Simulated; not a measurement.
# Ga4BiAs3: the cell at several levels of theory

Aim: relax Ga4BiAs3, ordered on the zincblende lattice (R3m) with 8 atoms a cell with PBE and r2SCAN and see how far the functionals disagree on the cell. This is a trial cell built on a prototype, not taken from a measured structure, and it needn't be the compound's ground state.

Code: an electronic-structure code. PAW datasets, plane waves, zero pressure. Note: simulated data, non-magnetic, for a generated structure that need not be the stable one.

## Step 1: The structure to begin with

This is the cell as the run starts from it, not yet at rest; its lengths are not the crystal's.

The symmetry is R3m (No. 160, trigonal); conventional cell a = 4.005 Å, c = 39.245 Å, 22.72 Å³ an atom. 

Coordinates:

```cif
data_structure
_symmetry_space_group_name_H-M 'R3m:H'
_symmetry_Int_Tables_number 160
_cell_length_a 4.0054
_cell_length_b 4.0054
_cell_length_c 39.2448
_cell_angle_alpha 90.000
_cell_angle_beta 90.000
_cell_angle_gamma 120.000
_cell_volume 545.26
loop_
_atom_site_label
_atom_site_type_symbol
_atom_site_symmetry_multiplicity
_atom_site_Wyckoff_symbol
_atom_site_fract_x
_atom_site_fract_y
_atom_site_fract_z
_atom_site_occupancy
As1 As 3 a 0.00000 0.00000 0.00000 1
As2 As 3 a 0.66667 0.33333 0.08333 1
As3 As 3 a 0.33333 0.66667 0.16667 1
Bi1 Bi 3 a 0.00000 0.00000 0.25000 1
Ga1 Ga 3 a 0.66667 0.33333 0.02083 1
Ga2 Ga 3 a 0.33333 0.66667 0.10417 1
Ga3 Ga 3 a 0.00000 0.00000 0.18750 1
Ga4 Ga 3 a 0.66667 0.33333 0.27083 1
```

## Step 2: PBE: cell and atoms

The input, input.yaml:

```yaml
crystal:
  lattice:
    - [2.0027028137, 1.1562610086, 13.0816]
    - [-2.0027028137, 1.1562610086, 13.0816]
    - [0.0, -2.3125220172, 13.0816]
  atoms:
    - { symbol: As, position: [0.0, 0.0, 0.0] }
    - { symbol: As, position: [0.75, 0.75, 0.75] }
    - { symbol: As, position: [0.5, 0.5, 0.5] }
    - { symbol: Bi, position: [0.25, 0.25, 0.25] }
    - { symbol: Ga, position: [0.6875, 0.6875, 0.6875] }
    - { symbol: Ga, position: [0.4375, 0.4375, 0.4375] }
    - { symbol: Ga, position: [0.1875, 0.1875, 0.1875] }
    - { symbol: Ga, position: [0.9375, 0.9375, 0.9375] }
kpoints:
  mp_grid: { grid: [6, 6, 6] }
hamiltonian:
  xc: pbe
scf:
  occupations: { method: fermi_dirac, width: 0.02 }
relax:
  f_tol: 0.005
  cell: {}
```

Command:

```sh
$ dft run input.yaml --threads 2 --pin off --max-ram 29491MiB --backend cpu --events-out ev --progress --plain --runs-dir out
```

Standard output:

```text
basis.fft_grid_basis auto: the FFT boxes are laid along the combinations [[1, 0, -1], [0, 1, -1], [0, 0, 1]] of the cell's own vectors, 4.005, 4.005 and 13.284 Å long. The dense box has 27×27×90 points. Along the cell's own vectors, as sized, it would have 90×90×90, 11.11 times as many. Of the 6 symmetry operations that the crystal satisfies within crystal.symmetry.tolerance (time reversal apart; of a slab, those that keep its plane) the dense box along the cell's own vectors carries 6, and the one as laid loses 4 of those. basis.fft_grid_basis: typed keeps the cell's own vectors: state it where this run's energies or levels are differenced outside the engine with another run's, or held beside a run that keeps those vectors.
Engine: dft, x86_64-unknown-linux-gnu
Pseudopotentials: kind: paw
Pseudopotential: As, paw, valence charge 15, recommended cutoff 420 eV (normal), As.paw
Pseudopotential: Bi, paw, valence charge 15, recommended cutoff 420 eV (normal), Bi.paw
Pseudopotential: Ga, paw, valence charge 13, recommended cutoff 420 eV (normal), Ga.paw
Functional definition: PBE
  parameter kappa = 0.804
  parameter beta = 0.06672455060314922
  exchange = pbe_x(kappa = kappa, mu = beta*pi^2/3)
  correlation = pbe_c(beta = beta)
Crystal: 8 atoms, lattice volume = 181.754 Å³
Basis set: ecut = 420 eV, 3571 PW (Γ), FFT grids on a1−a3, a2−a3, a3, exchange–correlation on 54×54×180 points (8 copies of the dense FFT grid, shifted against one another)
Bands: 68, of which v1, the nominal top of the filled ones, is band 56 counted from 1 (55 counted from 0)
Symmetry: 6 space group operations
Space group: R3m (ITA 160), of the structure as read, at distance tolerance 5.7e-5 Å
k-points: 32 of 216 (time reversal used)
Non-local potential: As, projectors of the file, l = 0: 2, l = 1: 2, l = 2: 3, l = 3: 1
Non-local potential: Bi, projectors of the file, l = 0: 2, l = 1: 2, l = 2: 2, l = 3: 2
Non-local potential: Ga, projectors of the file, l = 0: 2, l = 1: 2, l = 2: 3, l = 3: 1
PAW form: soft (Blöchl's): semilocal exchange-correlation on the pseudo side does not see the compensation charge
PAW one-centre angular grid: As, 590 points (default); XC on 64 Gauss nodes
PAW one-centre angular grid: Bi, 590 points (default); XC on 64 Gauss nodes
PAW one-centre angular grid: Ga, 590 points (default); XC on 64 Gauss nodes
Initial density: superposition of atomic densities (neutral atoms: chi_scale 0, normalization atom), corrected by the library's trained network
Initial wavefunctions: pseudopotential atomic-orbital guess
Functional: x = pbe(κ = 0.804, μ = 0.2195149727645171), c = pbe(β = 0.06672455060314922)
SCF iter   1: F=—  HF=-42097.442291 eV  |F-HF|=—  |Δ(HF+E_count)|=         —  Δρ=1.69e-3  dr2=3.13e-2  ethr=1.77e-3  ⟨swp⟩=6.2  Hψ=8823  notcnv=0  defer=4
preconditioner: auto → Resta (q_TF=auto, 2.517 Å⁻¹)  ε∞=3.3  [insulator: Δε(μ)=0.232 eV  Ē_g=16.272 eV  σ=0.020 eV  W_gap=0.99  n_scr=52 (ndim 8)  ℏωp=24.9 eV  f_vac=0.071  D(μ)=0.00/eV (n_scr^D=0)  ε∞_Penn≈3.3]
SCF iter   2: F=—  HF=-42097.436882 eV  |F-HF|=—  |Δ(HF+E_count)|=   5.41e-3  Δρ=7.99e-4  dr2=2.32e-3  ethr=2.80e-5  ⟨swp⟩=2.3  Hψ=2799  notcnv=0  defer=186
SCF iter   3: F=—  HF=-42097.436750 eV  |F-HF|=—  |Δ(HF+E_count)|=   1.32e-4  Δρ=4.33e-4  dr2=6.12e-4  ethr=2.07e-6  ⟨swp⟩=2.0  Hψ=2340  notcnv=0  defer=186
SCF iter   4: F=—  HF=-42097.436902 eV  |F-HF|=—  |Δ(HF+E_count)|=   1.52e-4  Δρ=1.56e-4  dr2=7.31e-5  ethr=5.47e-7  ⟨swp⟩=2.0  Hψ=3622  notcnv=0  defer=186
SCF iter   5: F=—  HF=-42097.436947 eV  |F-HF|=—  |Δ(HF+E_count)|=   4.48e-5  Δρ=7.20e-5  dr2=1.34e-5  ethr=6.53e-8  ⟨swp⟩=2.0  Hψ=3622  notcnv=0  defer=186
SCF iter   6: F=—  HF=-42097.436958 eV  |F-HF|=—  |Δ(HF+E_count)|=   1.15e-5  Δρ=2.21e-5  dr2=1.10e-6  ethr=1.19e-8  ⟨swp⟩=2.0  Hψ=3143  notcnv=0  defer=186
SCF iter   7: F=—  HF=-42097.436960 eV  |F-HF|=—  |Δ(HF+E_count)|=   1.43e-6  Δρ=9.73e-6  dr2=1.58e-7  ethr=9.85e-10  ⟨swp⟩=2.0  Hψ=3623  notcnv=0  defer=186
SCF iter   8: F=-42097.436960 eV  HF=-42097.436960 eV  |F-HF|=1.17e-8  |Δ(HF+E_count)|=   2.99e-7  Δρ=2.74e-6  dr2=1.46e-8  ethr=8.93e-11  ⟨swp⟩=4.6  Hψ=7575  notcnv=0
SCF 1 converged in 8 iterations: F = -42097.436960 eV  dr2 = 1.46e-8
relax step   1: F+E_penalty+E_count = -42097.43696007 eV  Δ(F+E_penalty+E_count) = +0.000e0 eV  max|allowed force component| = 2.254e0 eV/Å  Δτ_max = 0.0000 Å  P = +10.769 GPa  Ω = 181.754 Å³  (8 SCF iters, dr2 threshold 1.00e-7 eV, accepted)
Crystal: 8 atoms, lattice volume = 200.518 Å³
Basis set: ecut = 420 eV, 3855 PW (Γ), FFT grids on a1−a3, a2−a3, a3, exchange–correlation on 54×54×180 points (8 copies of the dense FFT grid, shifted against one another)
Initial density: handed on by an earlier stage of this run
Initial wavefunctions: those handed on with the density
iter 1 solved again at ethr=2.48e-4 eV; its pass at ethr=3.10e-3 eV (dr2=2.77e-1 eV) is discarded
SCF iter   1: F=—  HF=-42098.644980 eV  |F-HF|=—  |Δ(HF+E_count)|=         —  Δρ=1.32e-2  dr2=2.75e-1  ethr=2.48e-4  ⟨swp⟩=2.2  Hψ=11496  notcnv=0
preconditioner: auto → LDOS  [insulator: Δε(μ)=0.122 eV  Ē_g=15.797 eV  σ=0.020 eV  W_gap=0.67  n_scr=58 (ndim 8)  ℏωp=23.7 eV  f_vac=0.109  D(μ)=1.11/eV (n_scr^D=4)  ε∞_Penn≈3.3  β→1.0]
SCF iter   2: F=—  HF=-42098.681352 eV  |F-HF|=—  |Δ(HF+E_count)|=   3.64e-2  Δρ=5.77e-3  dr2=3.16e-1  ethr=2.46e-4  ⟨swp⟩=4.7  Hψ=4844  notcnv=0  defer=26
SCF iter   3: F=—  HF=-42098.621490 eV  |F-HF|=—  |Δ(HF+E_count)|=   5.99e-2  Δρ=1.41e-3  dr2=9.94e-3  ethr=2.46e-4  ⟨swp⟩=3.7  Hψ=4225  notcnv=0  defer=63
SCF iter   4: F=—  HF=-42098.620845 eV  |F-HF|=—  |Δ(HF+E_count)|=   6.45e-4  Δρ=3.65e-4  dr2=1.03e-3  ethr=8.88e-6  ⟨swp⟩=2.7  Hψ=3988  notcnv=0  defer=168
SCF iter   5: F=—  HF=-42098.620723 eV  |F-HF|=—  |Δ(HF+E_count)|=   1.22e-4  Δρ=1.61e-4  dr2=2.11e-4  ethr=9.17e-7  ⟨swp⟩=2.0  Hψ=3873  notcnv=0  defer=168
SCF iter   6: F=—  HF=-42098.620713 eV  |F-HF|=—  |Δ(HF+E_count)|=   1.00e-5  Δρ=5.84e-5  dr2=1.54e-5  ethr=1.88e-7  ⟨swp⟩=2.0  Hψ=2366  notcnv=0  defer=168
SCF iter   7: F=—  HF=-42098.620712 eV  |F-HF|=—  |Δ(HF+E_count)|=   7.24e-7  Δρ=1.79e-5  dr2=9.13e-7  ethr=1.38e-8  ⟨swp⟩=2.1  Hψ=3420  notcnv=0  defer=168
SCF iter   8: F=-42098.620712 eV  HF=-42098.620712 eV  |F-HF|=4.94e-8  |Δ(HF+E_count)|=   3.22e-8  Δρ=5.41e-6  dr2=5.38e-8  ethr=7.14e-10  ⟨swp⟩=5.0  Hψ=8765  notcnv=0
SCF 2 converged in 8 iterations: F = -42098.620712 eV  dr2 = 5.38e-8
relax step   2: F+E_penalty+E_count = -42098.62071238 eV  Δ(F+E_penalty+E_count) = -1.184e0 eV  max|allowed force component| = 4.134e-1 eV/Å  Δτ_max = 0.1949 Å  P = +2.271 GPa  Ω = 200.518 Å³  energy of the carried Pulay correction = -4.246e-3 eV  (8 SCF iters, dr2 threshold 8.00e-7 eV, accepted)
Crystal: 8 atoms, lattice volume = 206.319 Å³
Basis set: ecut = 420 eV, 3963 PW (Γ), FFT grids on a1−a3, a2−a3, a3, exchange–correlation on 54×54×180 points (8 copies of the dense FFT grid, shifted against one another)
iter 1 solved again at ethr=1.79e-5 eV; its pass at ethr=3.10e-3 eV (dr2=2.01e-2 eV) is discarded
SCF iter   1: F=—  HF=-42098.698756 eV  |F-HF|=—  |Δ(HF+E_count)|=         —  Δρ=4.30e-3  dr2=2.05e-2  ethr=1.79e-5  ⟨swp⟩=3.0  Hψ=11938  notcnv=0
preconditioner: auto → LDOS  [insulator: Δε(μ)=0.084 eV  Ē_g=15.623 eV  σ=0.020 eV  W_gap=0.78  n_scr=58 (ndim 8)  ℏωp=23.4 eV  f_vac=0.099  D(μ)=0.26/eV (n_scr^D=2)  ε∞_Penn≈3.2  β→1.0]
SCF iter   2: F=—  HF=-42098.701512 eV  |F-HF|=—  |Δ(HF+E_count)|=   2.76e-3  Δρ=1.46e-3  dr2=3.28e-2  ethr=1.79e-5  ⟨swp⟩=4.2  Hψ=4438  notcnv=0
SCF iter   3: F=—  HF=-42098.698254 eV  |F-HF|=—  |Δ(HF+E_count)|=   3.26e-3  Δρ=6.83e-4  dr2=1.39e-2  ethr=1.79e-5  ⟨swp⟩=4.4  Hψ=4376  notcnv=0
SCF iter   4: F=—  HF=-42098.696902 eV  |F-HF|=—  |Δ(HF+E_count)|=   1.35e-3  Δρ=2.83e-4  dr2=1.45e-3  ethr=1.24e-5  ⟨swp⟩=2.3  Hψ=2529  notcnv=0  defer=5
SCF iter   5: F=—  HF=-42098.696714 eV  |F-HF|=—  |Δ(HF+E_count)|=   1.87e-4  Δρ=5.92e-5  dr2=5.39e-5  ethr=1.29e-6  ⟨swp⟩=1.9  Hψ=2315  notcnv=0  defer=5
SCF iter   6: F=—  HF=-42098.696754 eV  |F-HF|=—  |Δ(HF+E_count)|=   4.00e-5  Δρ=2.20e-5  dr2=1.17e-6  ethr=4.82e-8  ⟨swp⟩=2.0  Hψ=3939  notcnv=0  defer=5
SCF iter   7: F=-42098.696754 eV  HF=-42098.696754 eV  |F-HF|=3.52e-8  |Δ(HF+E_count)|=   1.88e-7  Δρ=6.58e-6  dr2=7.32e-8  ethr=7.14e-10  ⟨swp⟩=5.0  Hψ=8355  notcnv=0
SCF 3 converged in 7 iterations: F = -42098.696754 eV  dr2 = 7.32e-8
relax step   3: F+E_penalty+E_count = -42098.69675423 eV  Δ(F+E_penalty+E_count) = -7.604e-2 eV  max|allowed force component| = 2.174e-1 eV/Å  Δτ_max = 0.0569 Å  P = +0.472 GPa  Ω = 206.319 Å³  energy of the carried Pulay correction = -5.475e-3 eV  (7 SCF iters, dr2 threshold 8.00e-7 eV, accepted)
Crystal: 8 atoms, lattice volume = 208.257 Å³
Basis set: ecut = 420 eV, 3975 PW (Γ), FFT grids on a1−a3, a2−a3, a3, exchange–correlation on 54×54×180 points (8 copies of the dense FFT grid, shifted against one another)
iter 1 solved again at ethr=1.51e-6 eV; its pass at ethr=3.10e-3 eV (dr2=1.69e-3 eV) is discarded
SCF iter   1: F=—  HF=-42098.702685 eV  |F-HF|=—  |Δ(HF+E_count)|=         —  Δρ=7.89e-4  dr2=1.54e-3  ethr=1.51e-6  ⟨swp⟩=4.0  Hψ=11649  notcnv=0
preconditioner: auto → LDOS  [metal: Δε(μ)=0.040 eV  Ē_g=15.586 eV  σ=0.020 eV  W_gap=0.46  n_scr=58 (ndim 8)  ℏωp=23.3 eV  f_vac=0.096  D(μ)=0.52/eV (n_scr^D=2)  β→1.0]
SCF iter   2: F=—  HF=-42098.702959 eV  |F-HF|=—  |Δ(HF+E_count)|=   2.75e-4  Δρ=3.55e-4  dr2=3.02e-3  ethr=1.37e-6  ⟨swp⟩=3.2  Hψ=3962  notcnv=0
SCF iter   3: F=—  HF=-42098.702533 eV  |F-HF|=—  |Δ(HF+E_count)|=   4.26e-4  Δρ=1.45e-4  dr2=3.86e-4  ethr=1.37e-6  ⟨swp⟩=2.9  Hψ=2957  notcnv=0
SCF iter   4: F=—  HF=-42098.702521 eV  |F-HF|=—  |Δ(HF+E_count)|=   1.25e-5  Δρ=3.95e-5  dr2=1.08e-5  ethr=3.44e-7  ⟨swp⟩=2.0  Hψ=2301  notcnv=0
SCF iter   5: F=—  HF=-42098.702519 eV  |F-HF|=—  |Δ(HF+E_count)|=   2.03e-6  Δρ=1.46e-5  dr2=1.21e-6  ethr=9.64e-9  ⟨swp⟩=2.0  Hψ=3754  notcnv=0
SCF iter   6: F=-42098.702518 eV  HF=-42098.702518 eV  |F-HF|=6.61e-9  |Δ(HF+E_count)|=   1.75e-7  Δρ=5.24e-6  dr2=7.35e-8  ethr=7.14e-10  ⟨swp⟩=5.0  Hψ=8275  notcnv=0
SCF 4 converged in 6 iterations: F = -42098.702518 eV  dr2 = 7.35e-8
relax step   4: F+E_penalty+E_count = -42098.70251837 eV  Δ(F+E_penalty+E_count) = -5.764e-3 eV  max|allowed force component| = 5.887e-2 eV/Å  Δτ_max = 0.0228 Å  P = +0.013 GPa  Ω = 208.257 Å³  energy of the carried Pulay correction = -5.878e-3 eV  (6 SCF iters, dr2 threshold 8.00e-7 eV, accepted)
Crystal: 8 atoms, lattice volume = 208.327 Å³
Basis set: ecut = 420 eV, 3999 PW (Γ), FFT grids on a1−a3, a2−a3, a3, exchange–correlation on 54×54×180 points (8 copies of the dense FFT grid, shifted against one another)
iter 1 solved again at ethr=1.51e-7 eV; its pass at ethr=3.10e-3 eV (dr2=1.69e-4 eV) is discarded
SCF iter   1: F=—  HF=-42098.702869 eV  |F-HF|=—  |Δ(HF+E_count)|=         —  Δρ=3.36e-4  dr2=1.72e-4  ethr=1.51e-7  ⟨swp⟩=2.8  Hψ=8600  notcnv=0
preconditioner: auto → LDOS  [insulator: Δε(μ)=0.047 eV  Ē_g=15.587 eV  σ=0.020 eV  W_gap=0.53  n_scr=58 (ndim 8)  ℏωp=23.3 eV  f_vac=0.094  D(μ)=0.46/eV (n_scr^D=2)  ε∞_Penn≈3.2  β→1.0]
SCF iter   2: F=—  HF=-42098.702921 eV  |F-HF|=—  |Δ(HF+E_count)|=   5.19e-5  Δρ=1.64e-4  dr2=4.60e-4  ethr=1.51e-7  ⟨swp⟩=2.1  Hψ=3495  notcnv=0
SCF iter   3: F=—  HF=-42098.702858 eV  |F-HF|=—  |Δ(HF+E_count)|=   6.35e-5  Δρ=6.50e-5  dr2=8.35e-5  ethr=1.51e-7  ⟨swp⟩=2.1  Hψ=3583  notcnv=0
SCF iter   4: F=—  HF=-42098.702845 eV  |F-HF|=—  |Δ(HF+E_count)|=   1.22e-5  Δρ=1.48e-5  dr2=2.37e-6  ethr=7.46e-8  ⟨swp⟩=2.0  Hψ=3417  notcnv=0
SCF iter   5: F=-42098.702845 eV  HF=-42098.702845 eV  |F-HF|=1.19e-7  |Δ(HF+E_count)|=   5.42e-7  Δρ=3.62e-6  dr2=1.26e-7  ethr=1.93e-10  ⟨swp⟩=4.0  Hψ=10950  notcnv=0
SCF 5 converged in 5 iterations: F = -42098.702845 eV  dr2 = 1.26e-7
relax step   5: F+E_penalty+E_count = -42098.70284472 eV  Δ(F+E_penalty+E_count) = -3.264e-4 eV  max|allowed force component| = 1.548e-2 eV/Å  Δτ_max = 0.0060 Å  P = -0.006 GPa  Ω = 208.327 Å³  energy of the carried Pulay correction = -5.893e-3 eV  (5 SCF iters, dr2 threshold 2.17e-7 eV, accepted)
Crystal: 8 atoms, lattice volume = 208.302 Å³
iter 1 solved again at ethr=1.08e-8 eV; its pass at ethr=3.10e-3 eV (dr2=1.21e-5 eV) is discarded
SCF iter   1: F=—  HF=-42098.702875 eV  |F-HF|=—  |Δ(HF+E_count)|=         —  Δρ=7.90e-5  dr2=1.25e-5  ethr=1.08e-8  ⟨swp⟩=2.3  Hψ=8334  notcnv=0
preconditioner: auto → LDOS  [insulator: Δε(μ)=0.048 eV  Ē_g=15.587 eV  σ=0.020 eV  W_gap=0.53  n_scr=58 (ndim 8)  ℏωp=23.3 eV  f_vac=0.094  D(μ)=0.47/eV (n_scr^D=2)  ε∞_Penn≈3.2  β→1.0]
SCF iter   2: F=—  HF=-42098.702880 eV  |F-HF|=—  |Δ(HF+E_count)|=   4.77e-6  Δρ=4.56e-5  dr2=3.50e-5  ethr=1.08e-8  ⟨swp⟩=2.2  Hψ=3918  notcnv=0
SCF iter   3: F=—  HF=-42098.702874 eV  |F-HF|=—  |Δ(HF+E_count)|=   5.24e-6  Δρ=1.68e-5  dr2=4.58e-6  ethr=1.08e-8  ⟨swp⟩=2.0  Hψ=3493  notcnv=0
SCF iter   4: F=—  HF=-42098.702874 eV  |F-HF|=—  |Δ(HF+E_count)|=   7.75e-7  Δρ=2.91e-6  dr2=8.05e-8  ethr=4.09e-9  ⟨swp⟩=2.0  Hψ=3487  notcnv=0
SCF iter   5: F=-42098.702874 eV  HF=-42098.702874 eV  |F-HF|=6.98e-9  |Δ(HF+E_count)|=   2.09e-8  Δρ=9.15e-7  dr2=6.13e-9  ethr=1.34e-11  ⟨swp⟩=3.9  Hψ=10039  notcnv=0
SCF 6 converged in 5 iterations: F = -42098.702874 eV  dr2 = 6.13e-9
relax step   6: F+E_penalty+E_count = -42098.70287362 eV  Δ(F+E_penalty+E_count) = -2.890e-5 eV  max|allowed force component| = 1.058e-3 eV/Å  Δτ_max = 0.0016 Å  P = +0.001 GPa  Ω = 208.302 Å³  energy of the carried Pulay correction = -5.887e-3 eV  (5 SCF iters, dr2 threshold 1.50e-8 eV, accepted)
Basis set: ecut = 420 eV, 3999 PW (Γ), FFT grids on a1−a3, a2−a3, a3, exchange–correlation on 60×60×192 points (8 copies of the dense FFT grid, shifted against one another)
Initial wavefunctions: pseudopotential atomic-orbital guess (no wavefunctions were taken with the density)
iter 1 solved again at ethr=1.82e-7 eV; its pass at ethr=3.10e-3 eV (dr2=2.04e-4 eV) is discarded
SCF iter   1: F=—  HF=-42098.658613 eV  |F-HF|=—  |Δ(HF+E_count)|=         —  Δρ=1.13e-3  dr2=1.02e-4  ethr=1.82e-7  ⟨swp⟩=3.1  Hψ=13155  notcnv=0
preconditioner: auto → LDOS  [insulator: Δε(μ)=0.045 eV  Ē_g=15.592 eV  σ=0.020 eV  W_gap=0.51  n_scr=58 (ndim 8)  ℏωp=23.3 eV  f_vac=0.095  D(μ)=0.48/eV (n_scr^D=2)  ε∞_Penn≈3.2  β→1.0]
SCF iter   2: F=—  HF=-42098.709325 eV  |F-HF|=—  |Δ(HF+E_count)|=   5.07e-2  Δρ=1.11e-4  dr2=7.69e-5  ethr=9.15e-8  ⟨swp⟩=2.9  Hψ=3818  notcnv=0
SCF iter   3: F=—  HF=-42098.709203 eV  |F-HF|=—  |Δ(HF+E_count)|=   1.23e-4  Δρ=7.41e-5  dr2=2.73e-5  ethr=6.87e-8  ⟨swp⟩=2.0  Hψ=2660  notcnv=0
SCF iter   4: F=—  HF=-42098.709305 eV  |F-HF|=—  |Δ(HF+E_count)|=   1.02e-4  Δρ=3.79e-5  dr2=9.50e-6  ethr=2.44e-8  ⟨swp⟩=2.1  Hψ=3454  notcnv=0
SCF iter   5: F=—  HF=-42098.709246 eV  |F-HF|=—  |Δ(HF+E_count)|=   5.87e-5  Δρ=1.97e-5  dr2=1.49e-6  ethr=8.48e-9  ⟨swp⟩=2.0  Hψ=2456  notcnv=0
SCF iter   6: F=—  HF=-42098.709251 eV  |F-HF|=—  |Δ(HF+E_count)|=   5.35e-6  Δρ=4.17e-6  dr2=7.94e-8  ethr=1.33e-9  ⟨swp⟩=2.0  Hψ=3325  notcnv=0
SCF iter   7: F=—  HF=-42098.709252 eV  |F-HF|=—  |Δ(HF+E_count)|=   3.46e-7  Δρ=9.28e-7  dr2=7.41e-9  ethr=7.09e-11  ⟨swp⟩=2.0  Hψ=3488  notcnv=0
SCF iter   8: F=—  HF=-42098.709252 eV  |F-HF|=—  |Δ(HF+E_count)|=  5.82e-10  Δρ=3.98e-7  dr2=4.64e-10  ethr=6.61e-12  ⟨swp⟩=2.0  Hψ=2459  notcnv=0
SCF iter   9: F=-42098.709252 eV  HF=-42098.709252 eV  |F-HF|=2.11e-10  |Δ(HF+E_count)|=  1.53e-10  Δρ=1.28e-7  dr2=5.50e-11  ethr=1.00e-12  ⟨swp⟩=3.7  Hψ=9177  notcnv=0
SCF 7 converged in 9 iterations: F = -42098.709252 eV  dr2 = 5.50e-11
relax step   7: F+E_penalty+E_count = -42098.70925176 eV  Δ(F+E_penalty+E_count) = -6.378e-3 eV  max|allowed force component| = 1.365e-3 eV/Å  Δτ_max = 0.0000 Å  P = +0.020 GPa  Ω = 208.302 Å³  stress off target by 2.17e-2 GPa  SCF on the basis re-selected at this cell (its energy is not comparable with the rows above)  (9 SCF iters)
basis re-selected at this cell: Δ(F+E_penalty+E_count) = -6.378e-3 eV, ΔP = +0.018 GPa vs the last step (what re-selecting the basis moved, of the pressure what is left beyond the Pulay correction that the steps carried, after the strain that the cell walked since its last selection, with what the two solves' SCF thresholds leave and, on support functions, any second-order correction that the steps lacked; it is no measure of the basis error at this ecutwfc). The dense FFT grid was sized anew with the basis: this SCF ran on 30×30×96 points, the steps before it on 27×27×90, so part of this shift can come from that change (see relax.cell in the input reference). This SCF's stress stands 2.17e-2 GPa from its target on what of the cell is left free (relax.cell.stress_tol is 5.00e-2 GPa) and its largest allowed force component is 1.36e-3 eV/Å (relax.f_tol is 5.00e-3 eV/Å): within both
SCF converged after 9 iterations
Free energy (F): -42098.709252 eV
Harris-Foulkes:  -42098.709252 eV  (|F-HF|=2.11e-10)
Internal energy: -42098.708636 eV  (E = F + TS)
E sigma→0 (E₀):  -42098.708944 eV
Entropy (-TS):   -0.000616 eV (-0.077 meV/atom)
Fermi energy:    7.897097 eV
--- Per-component energies (eV) ---
  E_band       = -1201.631955
  E_kinetic    = 1071.384114
  E_local      = -16193.289445  (includes V_loc(G=0)·N_el)
  E_nonlocal   = 244.041604
  E_hartree    = 7759.935195
  E_xc         = -662.110034
  E_vxc        = -609.783421  (∫ρ·V_xc dr)
  E_paw        = -24123.794927  (= ΣΔE_a)
  E_vpaw       = -1233.854939  (= ΣTr[D̂ρ^β])
  E_aug_tail   = -0.000832  (compensation charges beyond the density's cutoff)
  E_ewald      = -10194.874312
  E_smearing   = -0.000616  (= −TS)
  E_closure    = -0.000000  (closes the sum)
  Σ components = -42098.709252   (vs F -42098.709252, Δ=0.00e0)
--- Forces (eV/Å), atoms counted from 1 ---
  atom   1  As     0.00000000     0.00000000    -0.00001900
  atom   2  As     0.00000000     0.00000000    -0.00010257
  atom   3  As     0.00000000     0.00000000    -0.00136455
  atom   4  Bi     0.00000000     0.00000000    -0.00060060
  atom   5  Ga     0.00000000     0.00000000     0.00045195
  atom   6  Ga     0.00000000     0.00000000     0.00099725
  atom   7  Ga     0.00000000     0.00000000     0.00048934
  atom   8  Ga     0.00000000     0.00000000     0.00014794
  max |Σ_I F_I| component: 2.29e-7 eV/Å
--- Stress (GPa, compression-positive) ---
        0.018509       0.000000      -0.000000
        0.000000       0.018509      -0.000000
       -0.000000      -0.000000       0.021717
  P = ⅓ Tr σ = 0.0196 GPa (0.196 kbar)
--- Relaxed structure (6 steps of the walk, 6 accepted, 1 SCFs on fresh bases) ---
  F+E_penalty+E_count = -42098.70925176 eV   max|allowed force component| = 1.365e-3 eV/Å   (the final SCF, on the basis selected at the relaxed cell)
  cell:  # Å, volume = 208.3019 Å³
    - [2.0929345159640205, 1.2083563061880882, 13.727495923321294]
    - [-2.0929345159640205, 1.2083563061880882, 13.727495923321294]
    - [-7.711653181190268e-18, -2.416712612376172, 13.727495923321294]
  atoms:
    - { symbol: As, position: [0.003991051291828576, 0.003991051291828576, 0.003991051291828583] }
    - { symbol: As, position: [0.7502191836699691, 0.7502191836699691, 0.7502191836699692] }
    - { symbol: As, position: [0.496276181817517, 0.496276181817517, 0.49627618181751704] }
    - { symbol: Bi, position: [0.2491406370993005, 0.2491406370993005, 0.24914063709930054] }
    - { symbol: Ga, position: [0.6896213458706946, 0.6896213458706946, 0.6896213458706946] }
    - { symbol: Ga, position: [0.43539494613131485, 0.43539494613131485, 0.43539494613131496] }
    - { symbol: Ga, position: [0.18139157678156567, 0.18139157678156567, 0.1813915767815657] }
    - { symbol: Ga, position: [0.9439650773378098, 0.9439650773378098, 0.9439650773378099] }
```

It took 81 s on 2 threads of AMD EPYC 7R13 (Zen 3), shared host; peak memory 0.84 GiB.

The path of the relaxation:

| step | energy change (meV/atom) | largest force (eV/Å) | pressure (GPa) | volume (Å³/atom) |
| --- | --- | --- | --- | --- |
| 1 | 0.0 | 2.2537 | 10.77 | 22.719 |
| 2 | -148.0 | 0.4134 | 2.27 | 25.065 |
| 3 | -157.5 | 0.2174 | 0.47 | 25.790 |
| 4 | -158.2 | 0.0589 | 0.01 | 26.032 |
| 5 | -158.2 | 0.0155 | -0.01 | 26.041 |
| 6 | -158.2 | 0.0011 | 0.00 | 26.038 |
| 7 | -159.0 | 0.0014 | 0.02 | 26.038 |

Step 7 solves the same cell on a plane-wave basis chosen anew, so the energy can jump there without a move.

The table lists every geometry solved, with passes on a fresh basis, whose energies don't compare exactly with the rows above.

|  | before | after | change |
| --- | --- | --- | --- |
| a (Å) | 4.005 | 4.186 | +4.51 % |
| c (Å) | 39.245 | 41.182 | +4.94 % |
| volume (Å³/atom) | 22.719 | 26.038 | +14.61 % |
| shortest distance (Å) | 2.453 | 2.472 | +0.78 % |
| space group | R3m | R3m | same |

(Continued in part 2 of 2.)
